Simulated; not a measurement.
# ZnO4: from a guess to a relaxed structure, part 4 of 4

Aim: relax a trial structure of ZnO4 and see where it ends.

DFT PBE, scalar-relativistic, plane waves, PAW. The steps go on from the part before.

**7. Relaxation repeated from the relaxed cell**

input.yaml

```yaml
crystal:
  lattice:
    - [-2.4489984742, 2.4489984742, 2.4489984742]
    - [2.4489984742, -2.4489984742, 2.4489984742]
    - [2.4489984742, 2.4489984742, -2.4489984742]
  atoms:
    - { symbol: Zn, position: [0.0, 0.0, 0.0], spin: 0.15 }
    - { symbol: O, position: [0.5, 0.5, 0.5], spin: 1.52 }
    - { symbol: O, position: [0.5, 0.0, 0.0], spin: 1.52 }
    - { symbol: O, position: [0.0, 0.0, 0.5], spin: 1.52 }
    - { symbol: O, position: [0.0, 0.5, 0.0], spin: 1.52 }
basis:
  ecutwfc: 420
kpoints:
  mp_grid: { grid: [12, 12, 12] }
hamiltonian:
  xc: pbe
scf:
  occupations: { method: gaussian, width: 0.1 }
output:
  forces: true
  stress: true
  eigenvalues: true
  populations: true
magnetization:
  spin_polarized: true
relax:
  adjacent_minimum: "off"
  f_tol: 0.01
  max_steps: 80
  cell: { stress_tol: 0.05 }
```

Launch:

```
dft run input.yaml --threads 1 --pin off --max-ram 2560MiB --backend cpu --events-out ev --progress --plain --runs-dir out
```

Output, shortened:

```text
Warning: RAYON_NUM_THREADS=1 ignored (pool sized by the plan → 1); use --threads N
[...]
Pseudopotentials: kind: paw
Pseudopotential: Zn, paw, valence charge 12, recommended cutoff 420 eV (normal), Zn.paw
Pseudopotential: O, paw, valence charge 6, recommended cutoff 420 eV (normal), O.paw
Functional definition: PBE
[...]
Crystal: 5 atoms, lattice volume = 58.752 Å³
[...]
  atoms:
    - { symbol: Zn, position: [0.0, 0.0, 0.0] }
    - { symbol: O, position: [0.5, 0.5, 0.5] }
    - { symbol: O, position: [0.5, 0.0, 0.0] }
    - { symbol: O, position: [0.0, 0.0, 0.5] }
    - { symbol: O, position: [0.0, 0.5, 0.0] }
--- Löwdin populations: 5 sites ---
  site symbol       q [e]    m [muB]
     0     Zn     10.3791     0.0702
     1      O      6.3736     1.4924
     2      O      6.3736     1.4924
     3      O      6.3736     1.4924
     4      O      6.3736     1.4924
  spilling = 0.003509 (of n_electrons = 36.000000)
```

It took 71 s on 1 thread of AMD EPYC (Zen 3), shared host; peak memory 0.48 GiB.

Relaxation path:

```csv
step,E - E(step 1) (eV/cell),largest force component (eV/Å),pressure (GPa),volume (Å³)
1,0.0000,0.0000,0.00,58.75
2,0.0000,0.0000,0.00,58.75
```

Step 1 is the start. Step 2 repeats the geometry before it on a plane-wave basis chosen anew for that cell, so its energy need not be comparable with the rows above.

Lengths and angles in the start's conventional setting:

|  | before | after | change |
| --- | --- | --- | --- |
| a (Å) | 4.898 | 4.898 | 0.0 % |
| b (Å) | 4.898 | 4.898 | 0.0 % |
| c (Å) | 4.898 | 4.898 | 0.0 % |
| volume (Å³/atom) | 11.75 | 11.75 | 0.0 % |
| shortest distance (Å) | 2.121 | 2.121 | 0.0 % |
| space group (0.01 Å) | Im-3m | Im-3m | same |

The run keeps the 48 symmetry operations of the start, so it could not have lowered the symmetry.

Per atom:

```tsv
atom	moment in the atom's sphere (μB)	Löwdin electrons
Zn1	0.13	10.38
O2	1.38	6.37
O3	1.38	6.37
O4	1.38	6.37
O5	1.38	6.37
```

**8. Changed: ecutwfc 450 eV, occupations.method tetrahedron_uncorrected, width left out**

input.yaml, as its differences from that of step 7:

```diff
@@ -12,3 +12,3 @@
 basis:
-  ecutwfc: 420
+  ecutwfc: "450 eV"
 kpoints:
@@ -18,14 +18,8 @@
 scf:
-  occupations: { method: gaussian, width: 0.1 }
+  occupations: { method: tetrahedron_uncorrected }
 output:
   forces: true
+  eigenvalues: true
   stress: true
-  eigenvalues: true
-  populations: true
 magnetization:
   spin_polarized: true
-relax:
-  adjacent_minimum: "off"
-  f_tol: 0.01
-  max_steps: 80
-  cell: { stress_tol: 0.05 }
```

Launch:

```
dft run input.yaml --threads 1 --pin off --max-ram 2560MiB --backend cpu --events-out ev --progress --plain --runs-dir out
```

Output:

```text
Warning: RAYON_NUM_THREADS=1 ignored (pool sized by the plan → 1); use --threads N
[... 9 set-up lines as earlier in the session ...]
Crystal: 5 atoms, lattice volume = 58.752 Å³
Basis set: ecut = 450 eV, 1253 PW (Γ), exchange–correlation on 60×60×60 points (8 copies of the dense FFT grid, shifted against one another)
Bands: 27, of which v1, the nominal top of the filled ones, is band 18 counted from 1 (17 counted from 0)
[... 1 set-up line as earlier in the session ...]
Space group: Im-3m (ITA 229), of the structure as read, at distance tolerance 3.9e-5 Å
Magnetic group: BNS 229.140 (UNI 1642), of the structure as read, at distance tolerance 3.9e-5 Å
k-points: 72 of 1728
[... 6 set-up lines as earlier in the session ...]
Starting moments: Σ|m| = 6.23 μB on 5 of 5 sites
[... 2 set-up lines as earlier in the session ...]
SCF iter   1: F=—  HF=-5574.638238 eV  |F-HF|=—  |Δ(HF+E_count)|=         —  Δρ=4.15e-2 (↑2.78e-2 ↓4.15e-2)  dr2=1.18e0  dr2_m=1.97e-1  M=5.791 μB ∫|m|=5.863 μB  β_m=0.30  ethr=3.10e-3  ⟨swp⟩=6.1  Hψ=17113  notcnv=0
preconditioner: auto → Kerker (q_TF=auto, 2.514 Å⁻¹)  [metal: no gap  n_scr=12 (ndim 8)  ℏωp=29.1 eV  f_vac=0.050]
spin=Collinear: Kerker preconditioning applied to the charge; magnetization (m = ρ↑ − ρ↓) channel mixes plain (no charge-response kernel on spin).
SCF iter   2: F=—  HF=-5574.496465 eV  |F-HF|=—  |Δ(HF+E_count)|=   1.42e-1  Δρ=2.53e-2 (↑1.91e-2 ↓2.53e-2)  dr2=3.15e-1  dr2_m=1.49e-1  M=5.940 μB ∫|m|=6.016 μB  β_m=0.30  ethr=3.10e-3  ⟨swp⟩=2.1  Hψ=7638  notcnv=0  defer=449
SCF iter   3: F=—  HF=-5574.487933 eV  |F-HF|=—  |Δ(HF+E_count)|=   8.53e-3  Δρ=1.52e-2 (↑1.45e-2 ↓1.52e-2)  dr2=3.53e-2  dr2_m=1.06e-1  M=6.000 μB ∫|m|=6.083 μB  β_m=1.00  ethr=8.74e-4  ⟨swp⟩=2.0  Hψ=5894  notcnv=0  defer=478
SCF iter   4: F=—  HF=-5574.514398 eV  |F-HF|=—  |Δ(HF+E_count)|=   2.65e-2  Δρ=3.81e-3 (↑3.81e-3 ↓3.31e-3)  dr2=5.09e-3  dr2_m=4.90e-3  M=6.000 μB ∫|m|=6.112 μB  β_m=1.00  ethr=9.82e-5  ⟨swp⟩=2.5  Hψ=7098  notcnv=0  defer=479
SCF iter   5: F=—  HF=-5574.533653 eV  |F-HF|=—  |Δ(HF+E_count)|=   1.93e-2  Δρ=4.17e-3 (↑2.63e-3 ↓4.17e-3)  dr2=1.29e-2  dr2_m=7.54e-4  M=6.000 μB ∫|m|=6.118 μB  β_m=0.30  ethr=1.41e-5  ⟨swp⟩=2.1  Hψ=7702  notcnv=0  defer=480
Mixer restart at iter 5: flushing history
spin-set hold released at iteration 5 (site moments contracting): the magnetisation degrees of freedom join the quasi-Newton model from the next iteration; the mixer history was flushed
SCF iter   6: F=—  HF=-5574.551412 eV  |F-HF|=—  |Δ(HF+E_count)|=   1.78e-2  Δρ=3.36e-3 (↑2.14e-3 ↓3.36e-3)  dr2=8.78e-3  dr2_m=4.71e-4  M=6.000 μB ∫|m|=6.120 μB  β_m=0.65  ethr=1.41e-5  ⟨swp⟩=2.5  Hψ=5211  notcnv=0  defer=480
SCF iter   7: F=—  HF=-5574.569095 eV  |F-HF|=—  |Δ(HF+E_count)|=   1.77e-2  Δρ=2.12e-3 (↑5.28e-4 ↓2.12e-3)  dr2=2.27e-3  dr2_m=4.15e-4  M=6.000 μB ∫|m|=6.126 μB  β_m=0.51  ethr=1.41e-5  ⟨swp⟩=2.6  Hψ=6348  notcnv=0  defer=480
SCF iter   8: F=—  HF=-5574.568369 eV  |F-HF|=—  |Δ(HF+E_count)|=   7.26e-4  Δρ=5.86e-4 (↑3.01e-4 ↓5.86e-4)  dr2=2.29e-4  dr2_m=6.71e-5  M=6.000 μB ∫|m|=6.125 μB  β_m=0.75  ethr=6.30e-6  ⟨swp⟩=2.0  Hψ=6349  notcnv=0  defer=480
SCF iter   9: F=—  HF=-5574.568638 eV  |F-HF|=—  |Δ(HF+E_count)|=   2.68e-4  Δρ=3.00e-4 (↑1.35e-4 ↓3.00e-4)  dr2=1.36e-4  dr2_m=6.17e-6  M=6.000 μB ∫|m|=6.125 μB  β_m=0.88  ethr=6.35e-7  ⟨swp⟩=2.0  Hψ=6446  notcnv=0  defer=480
SCF iter  10: F=—  HF=-5574.568641 eV  |F-HF|=—  |Δ(HF+E_count)|=   3.61e-6  Δρ=1.01e-4 (↑5.91e-5 ↓1.01e-4)  dr2=1.29e-5  dr2_m=1.51e-6  M=6.000 μB ∫|m|=6.125 μB  β_m=0.94  ethr=3.78e-7  ⟨swp⟩=2.0  Hψ=5876  notcnv=0  defer=480
SCF iter  11: F=—  HF=-5574.568656 eV  |F-HF|=—  |Δ(HF+E_count)|=   1.48e-5  Δρ=3.49e-5 (↑2.38e-5 ↓3.49e-5)  dr2=2.27e-6  dr2_m=6.41e-8  M=6.000 μB ∫|m|=6.125 μB  β_m=0.97  ethr=3.57e-8  ⟨swp⟩=2.0  Hψ=6354  notcnv=0  defer=480
iter 12 met the thresholds in force, and the SCF goes on: an eigenvalue changes by 87.11 meV, over its tolerance of 10.00 meV (output.eigenvalues, Limitations)
SCF iter  12: F=-5574.568659 eV  HF=-5574.568659 eV  |F-HF|=1.06e-7  |Δ(HF+E_count)|=   2.83e-6  Δρ=8.55e-6 (↑8.24e-6 ↓8.55e-6)  dr2=5.43e-8  dr2_m=1.33e-8  M=6.000 μB ∫|m|=6.125 μB  β_m=0.98  ethr=2.78e-10  ⟨swp⟩=5.9  Hψ=18942  notcnv=0
iter 13 met the thresholds in force, and the SCF goes on: an eigenvalue changes by 87.11 meV, over its tolerance of 10.00 meV (output.eigenvalues, Limitations)
SCF iter  13: F=-5574.568659 eV  HF=-5574.568659 eV  |F-HF|=5.86e-10  |Δ(HF+E_count)|=   1.27e-7  Δρ=2.65e-6 (↑2.65e-6 ↓2.58e-6)  dr2=1.28e-8  dr2_m=1.44e-10  M=6.000 μB ∫|m|=6.125 μB  β_m=0.91  ethr=1.51e-10  ⟨swp⟩=1.9  Hψ=12408  notcnv=0
SCF iter  14: F=-5574.568659 eV  HF=-5574.568659 eV  |F-HF|=1.61e-9  |Δ(HF+E_count)|=   5.44e-9  Δρ=6.35e-7 (↑4.36e-7 ↓6.35e-7)  dr2=5.30e-10  dr2_m=3.05e-11  M=6.000 μB ∫|m|=6.125 μB  ethr=3.57e-11  ⟨swp⟩=1.2  Hψ=11278  notcnv=0
SCF 1 converged in 14 iterations: F = -5574.568659 eV  dr2 = 5.30e-10
SCF converged after 14 iterations
an eigenvalue changed by more than its tolerance at an iteration that met the thresholds in force, so the SCF went on 2 times: the last check found none over its tolerance
Magnetization: 6.0000 μB (21.0000 up, 15.0000 down)
Absolute magnetization: 6.1319 μB (∫|ρ↑−ρ↓|, with the PAW one-centre terms)
Spin contamination: 0.0282 ħ² per cell (⟨S²⟩ above its minimum at these occupations)
Per-site moments (μB) at R_I (Å): [(0.13188150077368577, 0.8748691431506933), (1.3803347374080093, 0.8748691431506933), (1.3803347374080097, 0.8748691431506933), (1.3803347374080097, 0.8748691431506933), (1.3803347374080106, 0.8748691431506933)]
Free energy (F): -5574.568659 eV
Harris-Foulkes:  -5574.568659 eV  (|F-HF|=1.61e-9)
Internal energy: -5574.568624 eV  (E = F + TS)
E sigma→0 (E₀):  -5574.568659 eV
Entropy (-TS):   -0.000035 eV (-0.007 meV/atom)
Fermi energy:    3.007887 eV
--- Per-component energies (eV) ---
  E_band       = -114.313290
  E_kinetic    = 802.812773
  E_local      = -3224.208863  (includes V_loc(G=0)·N_el)
  E_nonlocal   = 815.687522
  E_hartree    = 1222.901700
  E_xc         = -421.479678
  E_vxc        = -414.061809  (∫ρ·V_xc dr)
  E_paw        = -2459.305509  (= ΣΔE_a)
  E_vpaw       = -540.353999  (= ΣTr[D̂ρ^β])
  E_aug_tail   = 0.007525  (compensation charges beyond the density's cutoff)
  E_ewald      = -2310.984094
  E_smearing   = -0.000035  (= −TS)
  E_closure    = -0.000000  (closes the sum)
  Σ components = -5574.568659   (vs F -5574.568659, Δ=0.00e0)
--- Forces (eV/Å), atoms counted from 1 ---
  atom   1  Zn    -0.00000000    -0.00000000     0.00000000
  atom   2  O      0.00000000    -0.00000000     0.00000000
  atom   3  O      0.00000000    -0.00000000    -0.00000000
  atom   4  O      0.00000000     0.00000000    -0.00000000
  atom   5  O      0.00000000    -0.00000000     0.00000000
  max |Σ_I F_I| component: 2.89e-29 eV/Å
--- Stress (GPa, compression-positive) ---
        0.089363       0.000000       0.000000
        0.000000       0.089363       0.000000
       -0.000000       0.000000       0.089363
  P = ⅓ Tr σ = 0.0894 GPa (0.894 kbar)
--- Band table (eV; the first three rows and the last of 144) ---
  k-point 0 ↑: bands = ["-16.2751", "-14.1304", "-14.1304", "-14.1304", "-1.9192", "-1.9192", "-1.9192", "-1.8452", "-1.8452", "-1.6369", "-1.6369", "-1.6369", "-0.8679", "-0.8679", "-0.8679", "1.8477", "1.8477", "1.8477", "2.3080", "2.7464", "2.7464", "7.6343", "13.5745", "14.9852", "14.9852", "19.1766", "19.1766"]
  k-point 1 ↑: bands = ["-16.2396", "-14.1661", "-14.1359", "-14.1328", "-2.1859", "-2.1304", "-1.9463", "-1.8768", "-1.8175", "-1.6411", "-1.3992", "-1.3911", "-0.8381", "-0.8210", "-0.7999", "1.7410", "1.7949", "1.8677", "2.3071", "2.6899", "2.7206", "7.8204", "13.6802", "15.0381", "15.0652", "18.9850", "19.0266"]
  k-point 2 ↑: bands = ["-16.1350", "-14.2711", "-14.1507", "-14.1390", "-2.5468", "-2.3973", "-1.9859", "-1.9555", "-1.7793", "-1.6505", "-1.1091", "-1.0233", "-0.7457", "-0.7011", "-0.6040", "1.4604", "1.6441", "1.9151", "2.3006", "2.5224", "2.6553", "8.3334", "13.9693", "15.1805", "15.2662", "18.5070", "18.6581"]
  k-point 71 ↓: bands = ["-12.6474", "-12.6474", "-12.6474", "-10.5171", "-3.1481", "-2.5347", "-2.5347", "-2.5347", "-2.2369", "-2.2369", "0.7002", "0.7002", "2.7838", "2.7838", "2.7838", "4.9731", "4.9731", "4.9731", "5.3602", "5.3602", "5.3602", "14.4836", "14.7315", "14.7315", "14.7315", "18.3876", "18.3876"]
```

Run time: 50 s. Hardware: 1 thread of AMD EPYC (Zen 3), shared host; peak memory 0.48 GiB.

```tsv
run	ending	energy change	pressure (GPa)	gap (eV)	abs. moment (μB)	force (eV/Å)	cycles	time
step 7	converged	0	0.0	0.00	6.13	0.00	-	71 s
variant	converged	+0.5 meV/atom (σ→0)	0.1	0.00	6.13	0.00	14	50 s
```

Changing the cutoff and smearing moves the energy by +0.5 meV/atom (σ→0 values). More than one kind of setting changed, and this run alone doesn't tell their shares apart.

**9. Summary of results**

The summary covers parts 1 to 4. Changes of volume or cell count from the first structure of part 1.

```
                                                              quantity                                                                      value
                                symmetry at the end (tolerance 0.05 Å)                                                space group Im-3m (No. 229)
                                                     conventional cell  a = 4.898 Å, b = 4.898 Å, c = 4.898 Å, α = 90.00°, β = 90.00°, γ = 90.00°
                                                                volume                                                              11.75 Å³/atom
energy over the elements (uncorrected; H, N, O, F and Cl as molecules)                                                              +0.87 eV/atom
                                                       gap on the mesh                                                               none (metal)
                                                          total moment                                                               6.00 μB/cell
```

**Reading.** The symmetry goes from space group I-43m (No. 217) to space group Im-3m (No. 229), and the volume per atom shrinks by 10.3 % from the first guess. The formation energy is positive, so the separate elements lie lower. No finished test with a distortion of lower symmetry is shown, so the end may be a saddle point. Other magnetic orders were not searched.
